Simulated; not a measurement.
# Li2CdGe: one candidate structure, part 2 of 3

Aim: relax Li2CdGe from this start, LiRhO2 type (R-3m, No. 166), and see where it ends.

DFT PBE, scalar-relativistic, plane waves, PAW.

## 3. Rough relaxation on the coarse mesh


input.yaml reads:

```yaml
crystal:
  lattice:
    - [1.8337581932, 1.0587207864, 5.7886861293]
    - [-1.8337581932, 1.0587207864, 5.7886861293]
    - [0.0, -2.1174415729, 5.7886861293]
  atoms:
    - { symbol: Li, position: [0.25, 0.25, 0.25] }
    - { symbol: Li, position: [0.75, 0.75, 0.75] }
    - { symbol: Cd, position: [0.5, 0.5, 0.5] }
    - { symbol: Ge, position: [0.0, 0.0, 0.0] }
basis:
  ecutwfc: 420
kpoints:
  mp_grid: { grid: [6, 6, 6] }
hamiltonian:
  xc: pbe
scf:
  occupations: { method: gaussian, width: 0.1 }
  lower_state_search: "off"
output:
  forces: true
  stress: true
  eigenvalues: true
relax:
  adjacent_minimum: "off"
  f_tol: 0.04
  max_steps: 70
  cell: { stress_tol: 0.4 }
```

On the command line:

```
$ dft run input.yaml --threads 1 --pin off --max-ram 2560MiB --backend cpu --events-out ev --progress --plain --runs-dir out
```

What it wrote:

```text
Warning: RAYON_NUM_THREADS=1 ignored (pool sized by the plan → 1); use --threads N
basis.fft_grid_basis auto: the FFT boxes are laid along the combinations [[1, 0, -1], [0, 1, -1], [0, 0, 1]] of the cell's own vectors, 3.668, 3.668 and 6.164 Å long. The dense box has 25×25×45 points. Along the cell's own vectors, as sized, it would have 45×45×45, 3.24 times as many. Of the 12 symmetry operations that the crystal satisfies within crystal.symmetry.tolerance (time reversal apart; of a slab, those that keep its plane) the dense box along the cell's own vectors carries 12, and the one as laid loses 8 of those. basis.fft_grid_basis: typed keeps the cell's own vectors: state it where this run's energies or levels are differenced outside the engine with another run's, or held beside a run that keeps those vectors.
Engine: dft, x86_64-unknown-linux-gnu
Pseudopotentials: kind: paw
Pseudopotential: Li, paw, valence charge 3, recommended cutoff 420 eV (normal), Li.paw
Pseudopotential: Cd, paw, valence charge 20, recommended cutoff 420 eV (normal), Cd.paw
Pseudopotential: Ge, paw, valence charge 14, recommended cutoff 420 eV (normal), Ge.paw
Functional definition: PBE
  parameter kappa = 0.804
  parameter beta = 0.06672455060314922
  exchange = pbe_x(kappa = kappa, mu = beta*pi^2/3)
  correlation = pbe_c(beta = beta)
Crystal: 4 atoms, lattice volume = 67.430 Å³
Basis set: ecut = 420 eV, 1303 PW (Γ), FFT grids on a1−a3, a2−a3, a3, exchange–correlation on 50×50×90 points (8 copies of the dense FFT grid, shifted against one another)
Bands: 24, of which v1, the nominal top of the filled ones, is band 20 counted from 1 (19 counted from 0)
Symmetry: 12 space group operations
Space group: R-3m (ITA 166), of the structure as read, at distance tolerance 4.1e-5 Å
k-points: 32 of 216
Non-local potential: Li, projectors of the file, l = 0: 3, l = 1: 2, l = 2: 1
Non-local potential: Cd, projectors of the file, l = 0: 3, l = 1: 2, l = 2: 2, l = 3: 1
Non-local potential: Ge, projectors of the file, l = 0: 2, l = 1: 2, l = 2: 3, l = 3: 1
PAW form: soft (Blöchl's): semilocal exchange-correlation on the pseudo side does not see the compensation charge
PAW one-centre angular grid: Li, 110 points (default); XC on 64 Gauss nodes
PAW one-centre angular grid: Cd, 590 points (default); XC on 64 Gauss nodes
PAW one-centre angular grid: Ge, 590 points (default); XC on 64 Gauss nodes
Initial density: superposition of atomic densities (neutral atoms: chi_scale 0, normalization atom), corrected by the library's trained network
Initial wavefunctions: pseudopotential atomic-orbital guess
Functional: x = pbe(κ = 0.804, μ = 0.2195149727645171), c = pbe(β = 0.06672455060314922)
SCF iter   1: F=—  HF=-12958.289072 eV  |F-HF|=—  |Δ(HF+E_count)|=         —  Δρ=2.20e-3  dr2=4.26e-3  ethr=1.77e-3  ⟨swp⟩=5.4  Hψ=2960  notcnv=0
preconditioner: auto → Kerker (q_TF=auto, 2.501 Å⁻¹)  [metal: Δε(μ)=0.054 eV  Ē_g=9.448 eV  σ=0.100 eV  W_gap=0.30  n_scr=22 (ndim 8)  ℏωp=19.2 eV  f_vac=0.000  D(μ)=1.85/eV (n_scr^D=16)]
SCF iter   2: F=—  HF=-12958.288802 eV  |F-HF|=—  |Δ(HF+E_count)|=   2.70e-4  Δρ=1.31e-3  dr2=1.63e-3  ethr=1.06e-5  ⟨swp⟩=1.8  Hψ=1074  notcnv=0
SCF iter   3: F=—  HF=-12958.288460 eV  |F-HF|=—  |Δ(HF+E_count)|=   3.42e-4  Δρ=2.99e-4  dr2=9.02e-5  ethr=4.07e-6  ⟨swp⟩=2.1  Hψ=921  notcnv=0
SCF iter   4: F=—  HF=-12958.288428 eV  |F-HF|=—  |Δ(HF+E_count)|=   3.22e-5  Δρ=1.16e-4  dr2=7.89e-6  ethr=2.25e-7  ⟨swp⟩=2.0  Hψ=1200  notcnv=0
SCF iter   5: F=—  HF=-12958.288428 eV  |F-HF|=—  |Δ(HF+E_count)|=   7.29e-7  Δρ=5.51e-5  dr2=1.91e-6  ethr=1.97e-8  ⟨swp⟩=2.0  Hψ=1063  notcnv=0
SCF iter   6: F=—  HF=-12958.288428 eV  |F-HF|=—  |Δ(HF+E_count)|=   1.35e-7  Δρ=1.70e-5  dr2=1.81e-7  ethr=4.78e-9  ⟨swp⟩=2.0  Hψ=1199  notcnv=0
SCF iter   7: F=-12958.288428 eV  HF=-12958.288428 eV  |F-HF|=3.49e-9  |Δ(HF+E_count)|=   1.95e-8  Δρ=3.92e-6  dr2=1.02e-8  ethr=2.50e-10  ⟨swp⟩=4.9  Hψ=2570  notcnv=0
SCF 1 converged in 7 iterations: F = -12958.288428 eV  dr2 = 1.02e-8
relax step   1: F+E_penalty+E_count = -12958.28842772 eV  Δ(F+E_penalty+E_count) = +0.000e0 eV  max|allowed force component| = 3.704e-1 eV/Å  Δτ_max = 0.0000 Å  P = +6.099 GPa  Ω = 67.430 Å³  (7 SCF iters, dr2 threshold 1.00e-7 eV, accepted)
Crystal: 4 atoms, lattice volume = 75.161 Å³
Basis set: ecut = 420 eV, 1467 PW (Γ), FFT grids on a1−a3, a2−a3, a3, exchange–correlation on 50×50×90 points (8 copies of the dense FFT grid, shifted against one another)
Initial density: handed on by an earlier stage of this run
Initial wavefunctions: those handed on with the density
iter 1 solved again at ethr=1.88e-4 eV; its pass at ethr=3.10e-3 eV (dr2=7.52e-2 eV) is discarded
SCF iter   1: F=—  HF=-12958.531586 eV  |F-HF|=—  |Δ(HF+E_count)|=         —  Δρ=5.39e-3  dr2=7.69e-2  ethr=1.88e-4  ⟨swp⟩=1.0  Hψ=3993  notcnv=0
preconditioner: auto → Kerker (q_TF=auto, 2.456 Å⁻¹)  [metal: Δε(μ)=0.098 eV  Ē_g=9.081 eV  σ=0.100 eV  W_gap=0.47  n_scr=22 (ndim 8)  ℏωp=18.2 eV  f_vac=0.000  D(μ)=2.06/eV (n_scr^D=16)]
SCF iter   2: F=—  HF=-12958.519683 eV  |F-HF|=—  |Δ(HF+E_count)|=   1.19e-2  Δρ=3.30e-3  dr2=3.56e-2  ethr=1.88e-4  ⟨swp⟩=1.0  Hψ=768  notcnv=0
SCF iter   3: F=—  HF=-12958.511487 eV  |F-HF|=—  |Δ(HF+E_count)|=   8.20e-3  Δρ=1.23e-3  dr2=2.51e-3  ethr=8.91e-5  ⟨swp⟩=2.2  Hψ=961  notcnv=0
SCF iter   4: F=—  HF=-12958.510641 eV  |F-HF|=—  |Δ(HF+E_count)|=   8.46e-4  Δρ=5.40e-4  dr2=4.94e-4  ethr=6.28e-6  ⟨swp⟩=2.0  Hψ=1209  notcnv=0
SCF iter   5: F=—  HF=-12958.510526 eV  |F-HF|=—  |Δ(HF+E_count)|=   1.14e-4  Δρ=2.39e-4  dr2=1.19e-4  ethr=1.23e-6  ⟨swp⟩=2.0  Hψ=1177  notcnv=0
SCF iter   6: F=—  HF=-12958.510465 eV  |F-HF|=—  |Δ(HF+E_count)|=   6.13e-5  Δρ=8.91e-5  dr2=6.49e-6  ethr=2.98e-7  ⟨swp⟩=2.0  Hψ=931  notcnv=0
SCF iter   7: F=-12958.510464 eV  HF=-12958.510465 eV  |F-HF|=6.85e-8  |Δ(HF+E_count)|=   5.18e-7  Δρ=2.12e-5  dr2=3.31e-7  ethr=1.00e-9  ⟨swp⟩=4.2  Hψ=3889  notcnv=0
SCF 2 converged in 7 iterations: F = -12958.510464 eV  dr2 = 3.31e-7
relax step   2: F+E_penalty+E_count = -12958.51046445 eV  Δ(F+E_penalty+E_count) = -2.220e-1 eV  max|allowed force component| = 1.249e-1 eV/Å  Δτ_max = 0.0835 Å  P = +1.543 GPa  Ω = 75.161 Å³  energy of the carried Pulay correction = -1.329e-3 eV  (7 SCF iters, dr2 threshold 4.00e-7 eV, accepted)
Crystal: 4 atoms, lattice volume = 78.541 Å³
Basis set: ecut = 420 eV, 1539 PW (Γ), FFT grids on a1−a3, a2−a3, a3, exchange–correlation on 50×50×90 points (8 copies of the dense FFT grid, shifted against one another)
iter 1 solved again at ethr=5.87e-5 eV; its pass at ethr=3.10e-3 eV (dr2=2.35e-2 eV) is discarded
SCF iter   1: F=—  HF=-12958.575260 eV  |F-HF|=—  |Δ(HF+E_count)|=         —  Δρ=2.84e-3  dr2=2.34e-2  ethr=5.87e-5  ⟨swp⟩=1.1  Hψ=3984  notcnv=0
preconditioner: auto → Resta (q_TF=auto, 2.438 Å⁻¹)  ε∞=4.9  [insulator: Δε(μ)=0.129 eV  Ē_g=8.953 eV  σ=0.100 eV  W_gap=0.63  n_scr=22 (ndim 8)  ℏωp=17.8 eV  f_vac=0.000  D(μ)=1.00/eV (n_scr^D=2)  ε∞_Penn≈4.9]
SCF iter   2: F=—  HF=-12958.570641 eV  |F-HF|=—  |Δ(HF+E_count)|=   4.62e-3  Δρ=1.29e-3  dr2=3.76e-3  ethr=5.86e-5  ⟨swp⟩=1.2  Hψ=775  notcnv=0
SCF iter   3: F=—  HF=-12958.569868 eV  |F-HF|=—  |Δ(HF+E_count)|=   7.73e-4  Δρ=3.83e-4  dr2=1.15e-4  ethr=9.40e-6  ⟨swp⟩=2.1  Hψ=1098  notcnv=0
SCF iter   4: F=—  HF=-12958.569811 eV  |F-HF|=—  |Δ(HF+E_count)|=   5.69e-5  Δρ=1.80e-4  dr2=3.60e-5  ethr=2.87e-7  ⟨swp⟩=2.0  Hψ=1147  notcnv=0
SCF iter   5: F=—  HF=-12958.569804 eV  |F-HF|=—  |Δ(HF+E_count)|=   7.03e-6  Δρ=6.61e-5  dr2=4.22e-6  ethr=8.99e-8  ⟨swp⟩=2.0  Hψ=1182  notcnv=0
SCF iter   6: F=-12958.569804 eV  HF=-12958.569804 eV  |F-HF|=5.29e-8  |Δ(HF+E_count)|=   6.75e-7  Δρ=1.76e-5  dr2=2.60e-7  ethr=1.00e-9  ⟨swp⟩=3.2  Hψ=3716  notcnv=0
SCF 3 converged in 6 iterations: F = -12958.569804 eV  dr2 = 2.60e-7
relax step   3: F+E_penalty+E_count = -12958.56980361 eV  Δ(F+E_penalty+E_count) = -5.934e-2 eV  max|allowed force component| = 3.445e-2 eV/Å  Δτ_max = 0.0450 Å  P = +0.110 GPa  Ω = 78.541 Å³  energy of the carried Pulay correction = -1.865e-3 eV  (6 SCF iters, dr2 threshold 4.00e-7 eV, accepted)
[... from here on, the SCF cycles and remarks between the steps are left out ...]
relax step   4: F+E_penalty+E_count = -12958.61083921 eV  Δ(F+E_penalty+E_count) = -4.104e-2 eV  max|allowed force component| = 3.823e-2 eV/Å  Δτ_max = 0.0275 Å  P = -0.496 GPa  Ω = 79.828 Å³  energy of the carried Pulay correction = -2.063e-3 eV  (6 SCF iters, dr2 threshold 4.00e-7 eV, accepted)
relax step   5: F+E_penalty+E_count = -12958.63861210 eV  Δ(F+E_penalty+E_count) = -2.777e-2 eV  max|allowed force component| = 5.956e-2 eV/Å  Δτ_max = 0.0025 Å  P = -0.843 GPa  Ω = 79.440 Å³  energy of the carried Pulay correction = -2.004e-3 eV  (6 SCF iters, dr2 threshold 4.00e-7 eV, accepted)
relax step   6: F+E_penalty+E_count = -12958.64779437 eV  Δ(F+E_penalty+E_count) = -9.182e-3 eV  max|allowed force component| = 5.999e-2 eV/Å  Δτ_max = 0.0142 Å  P = +0.487 GPa  Ω = 76.094 Å³  energy of the carried Pulay correction = -1.479e-3 eV  (6 SCF iters, dr2 threshold 4.00e-7 eV, accepted)
relax step   7: F+E_penalty+E_count = -12958.65715377 eV  Δ(F+E_penalty+E_count) = -9.359e-3 eV  max|allowed force component| = 3.775e-2 eV/Å  Δτ_max = 0.0159 Å  P = +0.216 GPa  Ω = 76.046 Å³  energy of the carried Pulay correction = -1.472e-3 eV  (6 SCF iters, dr2 threshold 4.00e-7 eV, accepted)
relax step   8: F+E_penalty+E_count = -12958.65976039 eV  Δ(F+E_penalty+E_count) = -2.607e-3 eV  max|allowed force component| = 5.672e-2 eV/Å  Δτ_max = 0.0359 Å  P = -0.367 GPa  Ω = 74.856 Å³  energy of the carried Pulay correction = -1.279e-3 eV  (8 SCF iters, dr2 threshold 4.00e-7 eV, accepted)
relax step   9: F+E_penalty+E_count = -12958.66138064 eV  Δ(F+E_penalty+E_count) = -1.620e-3 eV  max|allowed force component| = 2.995e-4 eV/Å  Δτ_max = 0.0149 Å  P = -0.004 GPa  Ω = 74.777 Å³  energy of the carried Pulay correction = -1.266e-3 eV  (6 SCF iters, dr2 threshold 4.00e-7 eV, accepted)
relax step  10: F+E_penalty+E_count = -12958.74389880 eV  Δ(F+E_penalty+E_count) = -8.252e-2 eV  max|allowed force component| = 5.433e-4 eV/Å  Δτ_max = 0.0000 Å  P = +1.619 GPa  Ω = 74.777 Å³  stress off target by 4.40e0 GPa  SCF on the basis re-selected at this cell (its energy is not comparable with the rows above)  (8 SCF iters)
relax step  11: F+E_penalty+E_count = -12958.84203780 eV  Δ(F+E_penalty+E_count) = -9.814e-2 eV  max|allowed force component| = 1.220e-2 eV/Å  Δτ_max = 0.0002 Å  P = +1.335 GPa  Ω = 75.172 Å³  energy of the carried Pulay correction = -5.392e-5 eV  (7 SCF iters, dr2 threshold 4.00e-7 eV, accepted)
relax step  12: F+E_penalty+E_count = -12958.96455008 eV  Δ(F+E_penalty+E_count) = -1.225e-1 eV  max|allowed force component| = 5.292e-3 eV/Å  Δτ_max = 0.0073 Å  P = +1.194 GPa  Ω = 74.329 Å³  energy of the carried Pulay correction = +1.040e-4 eV  (8 SCF iters, dr2 threshold 4.00e-7 eV, accepted)
relax step  13: F+E_penalty+E_count = -12959.16538641 eV  Δ(F+E_penalty+E_count) = -2.008e-1 eV  max|allowed force component| = 8.108e-3 eV/Å  Δτ_max = 0.0158 Å  P = +1.292 GPa  Ω = 71.669 Å³  energy of the carried Pulay correction = +5.030e-4 eV  (10 SCF iters, dr2 threshold 4.00e-7 eV, accepted)
relax step  14: F+E_penalty+E_count = -12959.39360627 eV  Δ(F+E_penalty+E_count) = -2.282e-1 eV  max|allowed force component| = 1.725e-1 eV/Å  Δτ_max = 0.0167 Å  P = +1.338 GPa  Ω = 68.817 Å³  energy of the carried Pulay correction = +8.310e-4 eV  (8 SCF iters, dr2 threshold 4.00e-7 eV, accepted)
relax step  15: F+E_penalty+E_count = -12959.52713722 eV  Δ(F+E_penalty+E_count) = -1.335e-1 eV  max|allowed force component| = 5.911e-2 eV/Å  Δτ_max = 0.0428 Å  P = +2.434 GPa  Ω = 66.918 Å³  energy of the carried Pulay correction = +1.007e-3 eV  (6 SCF iters, dr2 threshold 4.00e-7 eV, accepted)
relax step  16: F+E_penalty+E_count = -12959.56847459 eV  Δ(F+E_penalty+E_count) = -4.134e-2 eV  max|allowed force component| = 7.160e-2 eV/Å  Δτ_max = 0.0148 Å  P = +0.429 GPa  Ω = 68.948 Å³  energy of the carried Pulay correction = +8.478e-4 eV  (8 SCF iters, dr2 threshold 4.00e-7 eV, accepted)
relax step  17: F+E_penalty+E_count = -12959.57027147 eV  Δ(F+E_penalty+E_count) = -1.797e-3 eV  max|allowed force component| = 4.298e-2 eV/Å  Δτ_max = 0.0209 Å  P = -0.084 GPa  Ω = 69.566 Å³  energy of the carried Pulay correction = +7.912e-4 eV  (8 SCF iters, dr2 threshold 4.00e-7 eV, accepted)
relax step  18: F+E_penalty+E_count = -12959.57110813 eV  Δ(F+E_penalty+E_count) = -8.367e-4 eV  max|allowed force component| = 5.904e-4 eV/Å  Δτ_max = 0.0080 Å  P = +0.072 GPa  Ω = 69.391 Å³  energy of the carried Pulay correction = +8.072e-4 eV  (6 SCF iters, dr2 threshold 4.00e-7 eV, accepted)
relax step  19: F+E_penalty+E_count = -12959.62851432 eV  Δ(F+E_penalty+E_count) = -5.741e-2 eV  max|allowed force component| = 1.194e-3 eV/Å  Δτ_max = 0.0000 Å  P = +1.327 GPa  Ω = 69.391 Å³  stress off target by 3.58e0 GPa  SCF on the basis re-selected at this cell (its energy is not comparable with the rows above)  (9 SCF iters)
relax step  20: F+E_penalty+E_count = -12959.66016961 eV  Δ(F+E_penalty+E_count) = -3.166e-2 eV  max|allowed force component| = 8.174e-3 eV/Å  Δτ_max = 0.0042 Å  P = +0.117 GPa  Ω = 71.585 Å³  energy of the carried Pulay correction = -4.173e-4 eV  (6 SCF iters, dr2 threshold 4.00e-7 eV, accepted)
relax step  21: F+E_penalty+E_count = -12959.66211203 eV  Δ(F+E_penalty+E_count) = -1.942e-3 eV  max|allowed force component| = 1.627e-2 eV/Å  Δτ_max = 0.0049 Å  P = -0.105 GPa  Ω = 72.203 Å³  energy of the carried Pulay correction = -5.354e-4 eV  (6 SCF iters, dr2 threshold 4.00e-7 eV, accepted)
relax step  22: F+E_penalty+E_count = -12959.66274481 eV  Δ(F+E_penalty+E_count) = -6.328e-4 eV  max|allowed force component| = 8.671e-4 eV/Å  Δτ_max = 0.0009 Å  P = -0.013 GPa  Ω = 71.983 Å³  energy of the carried Pulay correction = -4.937e-4 eV  (5 SCF iters, dr2 threshold 4.00e-7 eV, accepted)
iter 1 solved again at ethr=3.92e-8 eV; its pass at ethr=3.10e-3 eV (dr2=1.57e-5 eV) is discarded
SCF iter   1: F=—  HF=-12959.659005 eV  |F-HF|=—  |Δ(HF+E_count)|=         —  Δρ=8.18e-4  dr2=1.28e-5  ethr=3.92e-8  ⟨swp⟩=3.0  Hψ=4976  notcnv=0
preconditioner: auto → none  [insulator: Δε(μ)=0.153 eV  Ē_g=9.855 eV  σ=0.100 eV  W_gap=0.70  n_scr=12 (ndim 8)  ℏωp=18.6 eV  f_vac=0.000  D(μ)=0.82/eV (n_scr^D=4)  ε∞_Penn≈4.6]
SCF iter   2: F=—  HF=-12959.662203 eV  |F-HF|=—  |Δ(HF+E_count)|=   3.20e-3  Δρ=4.09e-4  dr2=4.47e-6  ethr=3.20e-8  ⟨swp⟩=2.0  Hψ=878  notcnv=0
SCF iter   3: F=—  HF=-12959.663074 eV  |F-HF|=—  |Δ(HF+E_count)|=   8.71e-4  Δρ=1.68e-4  dr2=2.96e-6  ethr=1.12e-8  ⟨swp⟩=2.0  Hψ=941  notcnv=0
SCF iter   4: F=—  HF=-12959.663234 eV  |F-HF|=—  |Δ(HF+E_count)|=   1.61e-4  Δρ=3.62e-5  dr2=7.68e-7  ethr=7.40e-9  ⟨swp⟩=2.0  Hψ=855  notcnv=0
SCF iter   5: F=—  HF=-12959.663241 eV  |F-HF|=—  |Δ(HF+E_count)|=   6.42e-6  Δρ=9.20e-6  dr2=1.98e-8  ethr=1.92e-9  ⟨swp⟩=1.9  Hψ=893  notcnv=0
SCF iter   6: F=-12959.663241 eV  HF=-12959.663241 eV  |F-HF|=8.45e-9  |Δ(HF+E_count)|=   4.49e-7  Δρ=1.89e-6  dr2=2.11e-9  ethr=6.40e-12  ⟨swp⟩=2.6  Hψ=2626  notcnv=0
SCF 23 converged in 6 iterations: F = -12959.663241 eV  dr2 = 2.11e-9
relax step  23: F+E_penalty+E_count = -12959.66324107 eV  Δ(F+E_penalty+E_count) = -4.963e-4 eV  max|allowed force component| = 9.636e-4 eV/Å  Δτ_max = 0.0000 Å  P = -0.012 GPa  Ω = 71.983 Å³  stress off target by 2.16e-2 GPa  SCF on the basis re-selected at this cell (its energy is not comparable with the rows above)  (6 SCF iters)
basis re-selected at this cell: Δ(F+E_penalty+E_count) = -4.963e-4 eV, ΔP = +0.001 GPa vs the last step (what re-selecting the basis moved, of the pressure what is left beyond the Pulay correction that the steps carried, after the strain that the cell walked since its last selection, with what the two solves' SCF thresholds leave and, on support functions, any second-order correction that the steps lacked; it is no measure of the basis error at this ecutwfc). This SCF's stress stands 2.16e-2 GPa from its target on what of the cell is left free (relax.cell.stress_tol is 4.00e-1 GPa) and its largest allowed force component is 9.64e-4 eV/Å (relax.f_tol is 4.00e-2 eV/Å): within both
SCF converged after 6 iterations
Free energy (F): -12959.663241 eV
Harris-Foulkes:  -12959.663241 eV  (|F-HF|=8.45e-9)
Internal energy: -12959.659148 eV  (E = F + TS)
E sigma→0 (E₀):  -12959.661194 eV
Entropy (-TS):   -0.004094 eV (-1.023 meV/atom)
Fermi energy:    8.036205 eV
--- Per-component energies (eV) ---
  E_band       = -818.609363
  E_kinetic    = 658.857407
  E_local      = -6947.647706  (includes V_loc(G=0)·N_el)
  E_nonlocal   = 381.112908
  E_hartree    = 3137.282528
  E_xc         = -274.174928
  E_vxc        = -314.407886  (∫ρ·V_xc dr)
  E_paw        = -6140.882225  (= ΣΔE_a)
  E_vpaw       = -871.086380  (= ΣTr[D̂ρ^β])
  E_aug_tail   = 0.000335  (compensation charges beyond the density's cutoff)
  E_ewald      = -3774.207466
  E_smearing   = -0.004094  (= −TS)
  E_closure    = -0.000000  (closes the sum)
  Σ components = -12959.663241   (vs F -12959.663241, Δ=0.00e0)
--- Forces (eV/Å), atoms counted from 1 ---
  atom   1  Li     0.00000000     0.00000000    -0.00096362
  atom   2  Li     0.00000000    -0.00000000     0.00096362
  atom   3  Cd     0.00000000     0.00000000     0.00000000
  atom   4  Ge    -0.00000000     0.00000000    -0.00000000
  max |Σ_I F_I| component: 1.08e-19 eV/Å
--- Stress (GPa, compression-positive) ---
       -0.021629       0.000000       0.000000
        0.000000      -0.021629      -0.000000
        0.000000      -0.000000       0.005981
  P = ⅓ Tr σ = -0.0124 GPa (-0.124 kbar)
--- Band table (eV; the first three rows and the last of 32) ---
  k-point 0: bands = ["-94.9516", "-55.9945", "-55.9699", "-55.9699", "-38.1959", "-38.1958", "-16.5079", "-16.5079", "-16.3799", "-16.3513", "-16.3513", "-3.0768", "-1.5677", "-1.0500", "-1.0500", "-0.4226", "-0.4226", "1.0173", "3.8546", "6.1394", "9.5468", "15.6217", "15.7308", "16.1491"]
  k-point 1: bands = ["-94.9505", "-55.9931", "-55.9829", "-55.9732", "-38.1917", "-38.1916", "-16.5124", "-16.4856", "-16.3651", "-16.3633", "-16.3540", "-2.4787", "-1.3839", "-1.0800", "-0.8132", "-0.6634", "-0.4629", "1.5842", "4.3981", "6.8708", "9.8822", "12.2273", "14.6769", "15.5748"]
  k-point 2: bands = ["-94.9485", "-56.0087", "-55.9903", "-55.9800", "-38.1833", "-38.1832", "-16.5248", "-16.4406", "-16.3872", "-16.3596", "-16.3333", "-1.5844", "-1.0654", "-0.7462", "-0.6700", "-0.5432", "-0.3039", "3.5942", "5.8859", "7.0717", "8.6775", "10.8870", "12.3085", "12.9954"]
  k-point 31: bands = ["-94.9516", "-55.9945", "-55.9699", "-55.9699", "-38.1959", "-38.1958", "-16.5079", "-16.5079", "-16.3799", "-16.3513", "-16.3513", "-3.0758", "-1.5679", "-1.0500", "-1.0500", "-0.4225", "-0.4225", "0.9822", "4.2644", "5.3757", "11.6653", "11.7196", "16.1494", "16.1494"]
--- Relaxed structure (20 steps of the walk, 20 accepted, 3 SCFs on fresh bases) ---
  F+E_penalty+E_count = -12959.66324107 eV   max|allowed force component| = 9.636e-4 eV/Å   (the final SCF, on the basis selected at the relaxed cell)
  cell:  # Å, volume = 71.9826 Å³
    - [1.4893885579707107, 0.8598988848453679, 9.367443619691736]
    - [-1.4893885579707107, 0.8598988848453679, 9.367443619691736]
    - [-8.717675056340906e-32, -1.7197977697716471, 9.367443619684307]
  atoms:
    - { symbol: Li, position: [0.2568244865901312, 0.2568244865901312, 0.2568244865901312] }
    - { symbol: Li, position: [0.7431755134098684, 0.7431755134098684, 0.7431755134098685] }
    - { symbol: Cd, position: [0.5, 0.5, 0.49999999999999994] }
    - { symbol: Ge, position: [4.885323894629522e-19, 4.88532389462953e-19, 4.88532389446562e-19] }
```

Wall time 37 s (1 thread of Intel Xeon 6975P-C (Granite Rapids), shared host); peak memory 0.46 GiB.

Step by step:

| step | E - E(step 1) (eV/cell) | largest force component (eV/Å) | pressure (GPa) | volume (Å³) |
| --- | --- | --- | --- | --- |
| 1 | 0.0000 | 0.3704 | 6.10 | 67.43 |
| 2 | -0.2220 | 0.1249 | 1.54 | 75.16 |
| 3 | -0.2814 | 0.0344 | 0.11 | 78.54 |
| 4 | -0.3224 | 0.0382 | -0.50 | 79.83 |
| 5 | -0.3502 | 0.0596 | -0.84 | 79.44 |
| 6 | -0.3594 | 0.0600 | 0.49 | 76.09 |
| 7 | -0.3687 | 0.0377 | 0.22 | 76.05 |
| 8 | -0.3713 | 0.0567 | -0.37 | 74.86 |
| 9 | -0.3730 | 0.0003 | 0.00 | 74.78 |
| 10 | -0.4555 | 0.0005 | 1.62 | 74.78 |
| 11 | -0.5536 | 0.0122 | 1.34 | 75.17 |
| 12 | -0.6761 | 0.0053 | 1.19 | 74.33 |
| 13 | -0.8770 | 0.0081 | 1.29 | 71.67 |
| 14 | -1.1052 | 0.1725 | 1.34 | 68.82 |
| 15 | -1.2387 | 0.0591 | 2.43 | 66.92 |
| 16 | -1.2800 | 0.0716 | 0.43 | 68.95 |
| 17 | -1.2818 | 0.0430 | -0.08 | 69.57 |
| 18 | -1.2827 | 0.0006 | 0.07 | 69.39 |
| 19 | -1.3401 | 0.0012 | 1.33 | 69.39 |
| 20 | -1.3717 | 0.0082 | 0.12 | 71.59 |
| 21 | -1.3737 | 0.0163 | -0.10 | 72.20 |
| 22 | -1.3743 | 0.0009 | -0.01 | 71.98 |
| 23 | -1.3748 | 0.0010 | -0.01 | 71.98 |

Step 1 is the start. Steps 10, 19, 23 each repeat the geometry before them on a plane-wave basis chosen anew, so the energy can jump there without any move.

Lengths and angles in the start's conventional setting:

|  | before | after | change |
| --- | --- | --- | --- |
| a (Å) | 3.668 | 2.979 | -18.8 % |
| b (Å) | 3.668 | 2.979 | -18.8 % |
| c (Å) | 17.366 | 28.102 | +61.8 % |
| volume (Å³/atom) | 16.86 | 18.00 | +6.8 % |
| shortest distance (Å) | 2.565 | 2.753 | +7.4 % |
| space group (0.01 Å) | R-3m | R-3m | same |

The run keeps the 12 symmetry operations of the start, so it could not have lowered the symmetry.

[end of part 2 of 3]
